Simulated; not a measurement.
# A bilayer of two Te₂Pt sheets of the 1T type: slide and spacing of two sheets, part 2 of 3

How does the energy of a bilayer of two Te₂Pt sheets of the 1T type (6 atoms in the cell) change over two coordinates at once? A grid of runs gives the map.

DFT PBE+D3(BJ), scalar-relativistic, plane waves, PAW. The steps go on from the part before.

### 5 Point (0.00 Å, 4.93 Å)

Input file input.yaml:

```yaml
crystal:
  lattice:
    - [3.9737190961, 0.0, 0.0]
    - [-1.9868595481, 3.4413416847, 0.0]
    - [0.0, 0.0, 23.1325104384]
  atoms:
    - { symbol: Pt, position: [0.0, 0.0, 0.2554036504] }
    - { symbol: Te, position: [0.3333333333, 0.6666666667, 0.3162758853] }
    - { symbol: Te, position: [0.6666666667, 0.3333333333, 0.1945314155] }
    - { symbol: Pt, position: [-0.3333333333, 0.3333333333, 0.5902680933] }
    - { symbol: Te, position: [0.0, 1.0, 0.6511403282] }
    - { symbol: Te, position: [0.3333333333, 0.6666666667, 0.5293958583] }
basis:
  ecutwfc: 420
kpoints:
  mp_grid: { grid: [9, 9, 1] }
hamiltonian:
  xc: pbe
  pseudopotentials: { kind: paw, paw: { folder: soft_1 } }
  dispersion: d3bj
scf:
  occupations: { method: gaussian, width: 0.05 }
output:
  forces: true
  eigenvalues: true
  write_density: true
  write_potential: true
  elf: true
  volumetric_format: npy
efield:
  axis: 3
  dipole_correction: true
  ramp_width: 0.04
```

The run is started by

```console
$ dft run input.yaml --threads 2 --pin off --max-ram 6144MiB --backend cpu --events-out ev --progress --plain --runs-dir out
```

The log of the run:

```text
Warning: RAYON_NUM_THREADS=2 ignored (pool sized by the plan → 2); use --threads N
Engine: dft, x86_64-unknown-linux-gnu
Pseudopotentials: kind: paw
Pseudopotential: Pt, paw, valence charge 18, recommended cutoff 420 eV (normal), <dir>
Pseudopotential: Te, paw, valence charge 16, recommended cutoff 420 eV (normal), <dir>
Functional definition: PBE
  parameter kappa = 0.804
  parameter beta = 0.06672455060314922
  exchange = pbe_x(kappa = kappa, mu = beta*pi^2/3)
  correlation = pbe_c(beta = beta)
Crystal: 6 atoms, lattice volume = 316.335 Å³
Basis set: ecut = 420 eV, 6269 PW (Γ), exchange–correlation on 54×54×320 points (8 copies of the dense FFT grid, shifted against one another)
Bands: 60, of which v1, the nominal top of the filled ones, is band 50 counted from 1 (49 counted from 0)
Symmetry: 6 space group operations
k-points: 12 of 81 (time reversal used)
Non-local potential: Pt, projectors of the file, l = 0: 3, l = 1: 2, l = 2: 2, l = 3: 1
Non-local potential: Te, projectors of the file, l = 0: 2, l = 1: 2, l = 2: 2, l = 3: 1
PAW form: soft (Blöchl's): semilocal exchange-correlation on the pseudo side does not see the compensation charge
PAW one-centre angular grid: Pt, 590 points (default); XC on 64 Gauss nodes
PAW one-centre angular grid: Te, 590 points (default); XC on 64 Gauss nodes
Initial density: superposition of atomic densities (neutral atoms: chi_scale 0, normalization atom)
Initial wavefunctions: pseudopotential atomic-orbital guess
Functional: x = pbe(κ = 0.804, μ = 0.2195149727645171), c = pbe(β = 0.06672455060314922)
SCF iter   1: F=—  HF=-52974.899245 eV  |F-HF|=—  |Δ(HF+E_count)|=         —  Δρ=4.02e-2  dr2=4.75e0  ethr=3.10e-3  p=0.000 e·Å  D=3.84e-6 V/Å  ΔV_dip=-0.00 eV  dr2_dipole=2.02e-7  V_vac-E_F(+/−)=4.57/4.57 eV  ⟨swp⟩=10.1  Hψ=3190  notcnv=0  defer=3
efield: sawtooth ramp at fractional position 0.9028 (placed from the atoms, in the widest stretch of the axis that holds none; the zero of the levels goes with the place), width 0.0400; the density the first Hamiltonian is built on has a dipole p = 0.000 e·Å; the dipole correction subtracts the counter field D = 3.84e-6 V/Å, which shifts the + side's vacuum level by -0.00 eV against the − side's; the planar-averaged density in the ramp window peaks in size at 9.9e-6 e/Å³
preconditioner: auto → Resta (q_TF=auto, 2.252 Å⁻¹)  ε∞=3.7  [insulator: Δε(μ)=0.977 eV  Ē_g=8.376 eV  σ=0.050 eV  W_gap=1.00  n_scr=70 (ndim 8)  ℏωp=13.8 eV  f_vac=0.468  D(μ)=0.00/eV (n_scr^D=0)  ε∞_Penn≈3.7  vacuum switching on, ρ_ref=5.1e-3 e/Å³]
SCF iter   2: F=—  HF=-52974.277890 eV  |F-HF|=—  |Δ(HF+E_count)|=   6.21e-1  Δρ=1.61e-2  dr2=1.60e0  ethr=3.10e-3  p=0.000 e·Å  D=7.08e-5 V/Å  ΔV_dip=-0.00 eV  dr2_dipole=6.56e-7  V_vac-E_F(+/−)=4.82/4.82 eV  ⟨swp⟩=3.0  Hψ=1511  notcnv=0  defer=66
SCF iter   3: F=—  HF=-52974.043358 eV  |F-HF|=—  |Δ(HF+E_count)|=   2.35e-1  Δρ=9.79e-3  dr2=2.03e-1  ethr=1.60e-3  p=-0.000 e·Å  D=-1.91e-5 V/Å  ΔV_dip=0.00 eV  dr2_dipole=1.39e-7  V_vac-E_F(+/−)=4.59/4.59 eV  ⟨swp⟩=2.4  Hψ=977  notcnv=0  defer=60
SCF iter   4: F=—  HF=-52974.014615 eV  |F-HF|=—  |Δ(HF+E_count)|=   2.87e-2  Δρ=1.12e-3  dr2=5.84e-3  ethr=2.03e-4  p=0.000 e·Å  D=1.75e-4 V/Å  ΔV_dip=-0.00 eV  dr2_dipole=7.03e-6  V_vac-E_F(+/−)=4.37/4.38 eV  ⟨swp⟩=2.5  Hψ=988  notcnv=0  defer=61
SCF iter   5: F=—  HF=-52974.015372 eV  |F-HF|=—  |Δ(HF+E_count)|=   7.58e-4  Δρ=3.08e-4  dr2=1.18e-3  ethr=5.84e-6  p=-0.001 e·Å  D=-6.58e-4 V/Å  ΔV_dip=0.02 eV  dr2_dipole=8.79e-5  V_vac-E_F(+/−)=4.39/4.37 eV  ⟨swp⟩=2.2  Hψ=927  notcnv=0  defer=61
SCF iter   6: F=—  HF=-52974.015687 eV  |F-HF|=—  |Δ(HF+E_count)|=   3.15e-4  Δρ=2.72e-4  dr2=2.66e-3  ethr=1.18e-6  p=0.002 e·Å  D=1.40e-3 V/Å  ΔV_dip=-0.03 eV  dr2_dipole=3.89e-4  V_vac-E_F(+/−)=4.33/4.36 eV  ⟨swp⟩=2.0  Hψ=877  notcnv=0  defer=61  recentre
SCF iter   7: F=—  HF=-52974.015490 eV  |F-HF|=—  |Δ(HF+E_count)|=   1.97e-4  Δρ=1.38e-4  dr2=3.32e-4  ethr=1.18e-6  p=-0.001 e·Å  D=-4.50e-4 V/Å  ΔV_dip=0.01 eV  dr2_dipole=4.08e-5  V_vac-E_F(+/−)=4.37/4.36 eV  ⟨swp⟩=2.0  Hψ=824  notcnv=0  defer=61
SCF iter   8: F=—  HF=-52974.015520 eV  |F-HF|=—  |Δ(HF+E_count)|=   3.06e-5  Δρ=3.39e-5  dr2=1.44e-5  ethr=3.32e-7  p=0.000 e·Å  D=2.51e-5 V/Å  ΔV_dip=-0.00 eV  dr2_dipole=1.77e-7  V_vac-E_F(+/−)=4.36/4.36 eV  ⟨swp⟩=2.0  Hψ=829  notcnv=0  defer=61
SCF iter   9: F=—  HF=-52974.015571 eV  |F-HF|=—  |Δ(HF+E_count)|=   5.02e-5  Δρ=1.99e-5  dr2=1.24e-5  ethr=1.44e-8  p=-0.000 e·Å  D=-1.49e-4 V/Å  ΔV_dip=0.00 eV  dr2_dipole=4.51e-6  V_vac-E_F(+/−)=4.35/4.35 eV  ⟨swp⟩=2.2  Hψ=971  notcnv=0  defer=61
SCF iter  10: F=—  HF=-52974.015570 eV  |F-HF|=—  |Δ(HF+E_count)|=   8.25e-7  Δρ=5.28e-6  dr2=1.25e-7  ethr=1.24e-8  p=0.000 e·Å  D=7.88e-7 V/Å  ΔV_dip=-0.00 eV  dr2_dipole=2.10e-10  V_vac-E_F(+/−)=4.35/4.35 eV  ⟨swp⟩=2.0  Hψ=711  notcnv=0  defer=61
SCF iter  11: F=—  HF=-52974.015570 eV  |F-HF|=—  |Δ(HF+E_count)|=   1.75e-7  Δρ=4.39e-6  dr2=1.13e-7  ethr=1.00e-10  p=0.000 e·Å  D=6.77e-7 V/Å  ΔV_dip=-0.00 eV  dr2_dipole=4.78e-12  V_vac-E_F(+/−)=4.35/4.35 eV  ⟨swp⟩=21.0  Hψ=6186  notcnv=0
SCF iter  12: F=-52974.015570 eV  HF=-52974.015570 eV  |F-HF|=5.78e-9  |Δ(HF+E_count)|=   5.59e-9  Δρ=1.55e-6  dr2=1.41e-8  ethr=1.00e-10  p=0.000 e·Å  D=2.89e-6 V/Å  ΔV_dip=-0.00 eV  dr2_dipole=4.47e-10  V_vac-E_F(+/−)=4.35/4.35 eV  ⟨swp⟩=9.3  Hψ=4901  notcnv=0
SCF 1 converged in 12 iterations: F = -52974.015570 eV  dr2 = 1.41e-8
WARN: The output density's exchange-correlation potential varies sharply where the density is thin. Do not read a vacuum level from v_tot or v_xc, or from such a field of the output density. On a cell that repeats whose density bears no net charge and no dipole along the vacuum's axis use v_es (v_loc + v_h of the components); under efield.dipole_correction with no amplitude use v_es + v_field, which holds any external_charges[].barrier, or the levels of the report's work_function block, which leave it out; under a non-zero efield.amplitude the vacuum is tilted and has no level; on a cell that repeats and bears such a dipole with no correction it is tilted too, and efield.dipole_correction with no amplitude gives each side of its ramp a level where efield: is served; in a cell that repeats whose density bears a net charge (total_charge, or a fill off its count) it is curved and has none; of a slab under crystal.periodic whose density bears no net charge use v_es, which has a level on each side, short of where the two are joined; of another it falls or rises all the way out and has none; of a slab beside external_charges read slab_vacuum_level instead, which it has where they leave it neutral. The grid or the basis barely resolves most such structure, and the values can differ between equally converged runs; as a rule a tighter scf.convergence.dr2_threshold does not remove it. Where the density itself ripples (under the LDA too) a higher basis.ecutwfc lessens it. The files hold the spikes' plane waves up to the density's cutoff. Files: v_tot_of_output_density and the like, and their columns of v_z.tsv (output.write_potential); v_xc_of_output_density and the like, and their columns of v_comp_z.tsv (output.write_potential_components). Measured: with its Gaussian average of σ = 0.25 Å subtracted twice, the exchange-correlation potential is over 0.1 eV at 1950 of the grid points where the equally averaged density (valence and model cores) is under 1e-3 e/Å³, and 1.40 eV at the most among them, at an averaged density of 4.1e-7 e/Å³. The input density's (outcome.potential() and, of a run that writes arrays, v_tot and v_xc) is over 0.1 eV, so measured, at 1377 points of its own thin density, 0.476 eV at the most. See output.write_potential in the manual, Limitations
SCF converged after 12 iterations
Free energy (F): -52974.015570 eV
Harris-Foulkes:  -52974.015570 eV  (|F-HF|=5.78e-9)
Internal energy: -52974.015570 eV  (E = F + TS)
E sigma→0 (E₀):  -52974.015570 eV
Fermi energy:    4.011746 eV
Dipole field:    D = -0.000020 V/Å  (p = -0.000034 e·Å, saw-weighted, corrected)
Work function:   Φ+ = 4.3527 eV   Φ− = 4.3522 eV
Levels:          The Fermi level and band energies are counted from a zero that moves with the ramp; work functions are not
--- Per-component energies (eV) ---
  E_band       = -2351.520956
  E_kinetic    = 1882.261903
  E_local      = -56195.118344  (includes V_loc(G=0)·N_el)
  E_nonlocal   = 668.907935
  E_hartree    = 27230.929957
  E_xc         = -954.436082
  E_vxc        = -950.241839  (∫ρ·V_xc dr)
  E_paw        = -37652.653683  (= ΣΔE_a)
  E_vpaw       = -2219.196089  (= ΣTr[D̂ρ^β])
  E_aug_tail   = 0.002520  (compensation charges beyond the density's cutoff)
  E_efield     = 0.000000  (sawtooth field / dipole correction)
  E_vefield    = 0.000000  (∫n·V_field dr)
  E_ewald      = 12048.314016
  E_disp       = -2.223792  (pairwise vdW)
  E_smearing   = -0.000000  (= −TS)
  E_closure    = 0.000000  (closes the sum)
  Σ components = -52974.015570   (vs F -52974.015570, Δ=0.00e0)
--- Forces (eV/Å), atoms counted from 1 ---
  atom   1  Pt     0.00000000     0.00000000     0.02116813
  atom   2  Te    -0.00000000     0.00000000     0.06568453
  atom   3  Te     0.00000000    -0.00000000     0.00675651
  atom   4  Pt    -0.00000000    -0.00000000    -0.02117622
  atom   5  Te    -0.00000000     0.00000000    -0.00676248
  atom   6  Te     0.00000000    -0.00000000    -0.06567662
  max |Σ_I F_I| component: 6.14e-6 eV/Å
--- Band table (eV; the first three rows and the last of 12) ---
  k-point 0: bands = ["-95.2383", "-95.2381", "-49.3940", "-49.3940", "-49.3938", "-49.3938", "-49.3572", "-49.3571", "-33.2580", "-33.2580", "-33.2580", "-33.2580", "-33.2556", "-33.2556", "-33.2556", "-33.2556", "-33.2294", "-33.2294", "-33.2294", "-33.2294", "-33.2196", "-33.2196", "-33.2196", "-33.2196", "-33.2135", "-33.2135", "-33.2112", "-33.2112", "-9.2583", "-9.2522", "-7.3173", "-7.2994", "-1.5817", "-1.5081", "-1.4377", "-1.4377", "-1.4372", "-1.4372", "0.2775", "0.2775", "0.2776", "0.2776", "1.5947", "1.7028", "2.7340", "3.0963", "3.6959", "3.6959", "3.7059", "3.7059", "6.0383", "6.0383", "6.0570", "6.0570", "7.3886", "7.7013", "7.7727", "8.1626", "8.3600", "9.2662"]
  k-point 1: bands = ["-95.2383", "-95.2381", "-49.3944", "-49.3943", "-49.3941", "-49.3940", "-49.3572", "-49.3570", "-33.2578", "-33.2578", "-33.2575", "-33.2575", "-33.2559", "-33.2558", "-33.2552", "-33.2552", "-33.2292", "-33.2292", "-33.2290", "-33.2290", "-33.2205", "-33.2204", "-33.2198", "-33.2197", "-33.2131", "-33.2131", "-33.2109", "-33.2108", "-9.1226", "-9.1164", "-7.3074", "-7.2906", "-1.4941", "-1.4788", "-1.4499", "-1.3874", "-1.3742", "-1.3736", "0.1562", "0.1563", "0.2201", "0.2203", "1.3864", "1.4592", "2.9157", "3.1998", "3.2605", "3.3839", "3.5785", "3.5883", "5.1862", "5.2154", "5.8477", "5.8673", "7.7291", "8.0396", "8.2607", "8.6468", "8.7499", "9.1728"]
  k-point 2: bands = ["-95.2383", "-95.2381", "-49.3956", "-49.3954", "-49.3944", "-49.3943", "-49.3571", "-49.3569", "-33.2576", "-33.2576", "-33.2562", "-33.2562", "-33.2561", "-33.2561", "-33.2541", "-33.2541", "-33.2287", "-33.2287", "-33.2282", "-33.2282", "-33.2222", "-33.2222", "-33.2201", "-33.2200", "-33.2122", "-33.2122", "-33.2100", "-33.2100", "-8.7391", "-8.7326", "-7.2896", "-7.2755", "-1.5457", "-1.5256", "-1.2249", "-1.2241", "-1.1459", "-1.0866", "-0.3426", "-0.3382", "0.1418", "0.1423", "0.9417", "0.9692", "2.5212", "2.6091", "3.1309", "3.1335", "3.1399", "3.3379", "4.3225", "4.5080", "5.6528", "5.6761", "7.8133", "7.8831", "8.2885", "8.5477", "8.8946", "9.7596"]
  k-point 11: bands = ["-95.2382", "-95.2381", "-49.3967", "-49.3967", "-49.3966", "-49.3966", "-49.3568", "-49.3567", "-33.2561", "-33.2561", "-33.2554", "-33.2554", "-33.2539", "-33.2539", "-33.2524", "-33.2523", "-33.2310", "-33.2310", "-33.2264", "-33.2264", "-33.2245", "-33.2245", "-33.2197", "-33.2197", "-33.2102", "-33.2101", "-33.2081", "-33.2080", "-7.3548", "-7.3449", "-7.3449", "-7.3388", "-1.9872", "-1.9872", "-1.3769", "-1.3766", "-1.3766", "-1.3745", "-0.1065", "-0.0679", "-0.0678", "-0.0342", "0.5212", "0.5212", "1.0631", "1.0631", "1.9196", "1.9739", "1.9740", "2.0247", "4.6176", "4.6864", "4.6864", "4.7615", "7.9814", "7.9814", "9.9661", "10.0587", "10.0587", "10.4556"]
```

It took 6.8 s on 2 threads of AMD EPYC 9R45 (Zen 5), shared host; peak memory 0.69 GiB.

From the log: gap on the mesh 0.62 eV (a mesh can miss band crossings, so it may be none).

Plane-averaged electrostatic potential energy of an electron across the slab, counted from the valence-band top:

z (Å), V (eV) and a bar:
```
     0.00       4.66 ##############################
     0.29       4.66 ##############################
     0.87       4.65 ##############################
     1.16       4.65 ##############################
     1.73       4.63 ##############################
     2.02       4.59 ##############################
     2.60       4.35 #############################
     2.89       4.00 #############################
     3.47       1.54 ########################
     3.76      -2.21 #################
     4.34      -4.66 ############
     4.63      -4.99 ###########
     5.20      -8.36 #####
     5.49      -9.49 ###
     6.07     -10.65 
     6.36      -9.31 ###
     6.94      -6.45 #########
     7.23      -4.83 ############
     7.52      -4.73 ############
     8.10      -1.65 ##################
     8.39       1.87 #########################
     8.96       4.06 #############################
     9.25       4.37 #############################
     9.83       4.53 ##############################
    10.12       4.47 ##############################
    10.70       3.88 ############################
    10.99       2.98 ###########################
    11.57      -3.02 ###############
    11.86      -4.92 ###########
    12.43      -5.29 ###########
    12.72      -7.07 #######
    13.30      -9.79 ##
    13.59     -10.87 
    13.88     -10.42 #
    14.46      -7.85 ######
    14.75      -6.06 #########
    15.33      -4.83 ############
    15.61      -4.30 #############
    16.19       2.31 #########################
    16.48       3.57 ############################
    17.06       4.42 ##############################
    17.35       4.55 ##############################
    17.93       4.63 ##############################
    18.22       4.65 ##############################
    18.80       4.66 ##############################
    19.08       4.66 ##############################
    19.66       4.66 ##############################
    19.95       4.66 ##############################
    20.53       4.66 ##############################
    20.82       4.66 ##############################
```

Density in a lattice plane of the grid's cell (edges 3.97 and 23.13 Å, at 0.000 of the third edge), which holds Pt and Te.

Ten even steps from ' ' (0.00 e/Å³) to '@' (18.26 e/Å³):
```
            
            
            
            
            
            
@@..      ..
            
            
            
            
            
            
            
**::      ::
            
            
            
            
            
```
Columns run along the first of these edges and rows up along the second, over one cell in 6 and 20 even steps from the bottom left corner. Atoms in the plane (fractional): Pt at (0.00, 0.26), Te at (1.00, 0.65).

ELF in the same plane.

Ten even steps from ' ' (0.00) to '@' (0.79):
```
            
            
            
            
##++      ++
@@@@++  ++@@
  --**::**--
==++------++
  ..**##**..
  ..##%%##..
    ..::..  
      ..    
  ..**%%**..
++--**++**--
##**--::--**
----******--
  ..**%%**..
    ..::..  
            
            
```
Columns run along the first of these edges and rows up along the second, over one cell in 6 and 20 even steps from the bottom left corner. Atoms in the plane (fractional): Pt at (0.00, 0.26), Te at (1.00, 0.65).

Both are smooth fields of the valence electrons: close to the nuclei they are not physical.

Maxima of ELF outside the ion cores: 0.86 beside Te, off the lines to its neighbours, 1.5 Å from Te; 0.63 on the Te–Pt line, 1.2 Å from Te.

On the map this point reads −0.184 J/m².

### 6 Grid point (1.53 Å, 4.93 Å)

Edit input.yaml of step 5 so:

```diff
@@ -9,5 +9,5 @@
     - { symbol: Te, position: [0.6666666667, 0.3333333333, 0.1945314155] }
-    - { symbol: Pt, position: [-0.3333333333, 0.3333333333, 0.5902680933] }
-    - { symbol: Te, position: [0.0, 1.0, 0.6511403282] }
-    - { symbol: Te, position: [0.3333333333, 0.6666666667, 0.5293958583] }
+    - { symbol: Pt, position: [-0.1111111111, 0.1111111111, 0.5902680933] }
+    - { symbol: Te, position: [0.2222222222, 0.7777777778, 0.6511403282] }
+    - { symbol: Te, position: [0.5555555556, 0.4444444444, 0.5293958583] }
 basis:
@@ -25,6 +25,2 @@
   eigenvalues: true
-  write_density: true
-  write_potential: true
-  elf: true
-  volumetric_format: npy
 efield:
```

The run is started by

```console
$ dft run input.yaml --threads 2 --pin off --max-ram 6144MiB --backend cpu --events-out ev --progress --plain --runs-dir out
```

The log of the run, cut to the lines that bear on the results:

```text
[...]
SCF converged after 11 iterations
Free energy (F): -52974.016009 eV
[...]
E sigma→0 (E₀):  -52974.016009 eV
Fermi energy:    4.009254 eV
Dipole field:    D = 0.000047 V/Å  (p = 0.000082 e·Å, saw-weighted, corrected)
Work function:   Φ+ = 4.3535 eV   Φ− = 4.3546 eV
Levels:          The Fermi level and band energies are counted from a zero that moves with the ramp; work functions are not
[...]
--- Forces (eV/Å), atoms counted from 1 ---
  atom   1  Pt     0.00120296    -0.00069453     0.02437059
  atom   2  Te    -0.00030607     0.00017671     0.06693860
  atom   3  Te    -0.00105387     0.00060845     0.00617787
  atom   4  Pt    -0.00120286     0.00069447    -0.02437021
  atom   5  Te     0.00105370    -0.00060836    -0.00620006
  atom   6  Te     0.00030607    -0.00017671    -0.06692475
[...]
--- Band table (eV; the first three rows and the last of 25) ---
[...]
```

It took 10 s on 2 threads of AMD EPYC 9R45 (Zen 5), shared host; peak memory 0.79 GiB.

Read from this run: gap on the mesh 0.62 eV (a mesh can miss band crossings, so it may be none).

Energy on the map's scale: −0.184 J/m².

### 7 The run at (5.35 Å, 3.65 Å)

Edit input.yaml of step 6 so:

```diff
@@ -9,5 +9,5 @@
     - { symbol: Te, position: [0.6666666667, 0.3333333333, 0.1945314155] }
-    - { symbol: Pt, position: [-0.1111111111, 0.1111111111, 0.5902680933] }
-    - { symbol: Te, position: [0.2222222222, 0.7777777778, 0.6511403282] }
-    - { symbol: Te, position: [0.5555555556, 0.4444444444, 0.5293958583] }
+    - { symbol: Pt, position: [0.4444444444, -0.4444444444, 0.5349347128] }
+    - { symbol: Te, position: [0.7777777778, 0.2222222222, 0.5958069478] }
+    - { symbol: Te, position: [1.1111111111, -0.1111111111, 0.4740624779] }
 basis:
```

The run is started by

```console
$ dft run input.yaml --threads 2 --pin off --max-ram 6144MiB --backend cpu --events-out ev --progress --plain --runs-dir out
```

The log of the run, cut to the lines that bear on the results:

```text
Warning: RAYON_NUM_THREADS=2 ignored (pool sized by the plan → 2); use --threads N
[...]
[... 4 set-up lines as earlier in the session ...]
[...]
Crystal: 6 atoms, lattice volume = 316.335 Å³
[...]
--- Forces (eV/Å), atoms counted from 1 ---
  atom   1  Pt    -0.01411462     0.00814908     0.06463432
  atom   2  Te     0.02935374    -0.01694739     0.07312992
  atom   3  Te     0.02431901    -0.01404059    -0.00151248
  atom   4  Pt     0.01411357    -0.00814847    -0.06464364
  atom   5  Te    -0.02431760     0.01403977     0.00149737
  atom   6  Te    -0.02935384     0.01694745    -0.07311910
[...]
--- Band table (eV; the first three rows and the last of 25) ---
[...]
```

Run time: 10 s. Hardware: 2 threads of AMD EPYC 9R45 (Zen 5), shared host; peak memory 0.78 GiB.

This gives gap on the mesh 0.33 eV (a mesh can miss band crossings, so it may be none).

On the map this point reads −0.388 J/m².

[end of part 2 of 3]
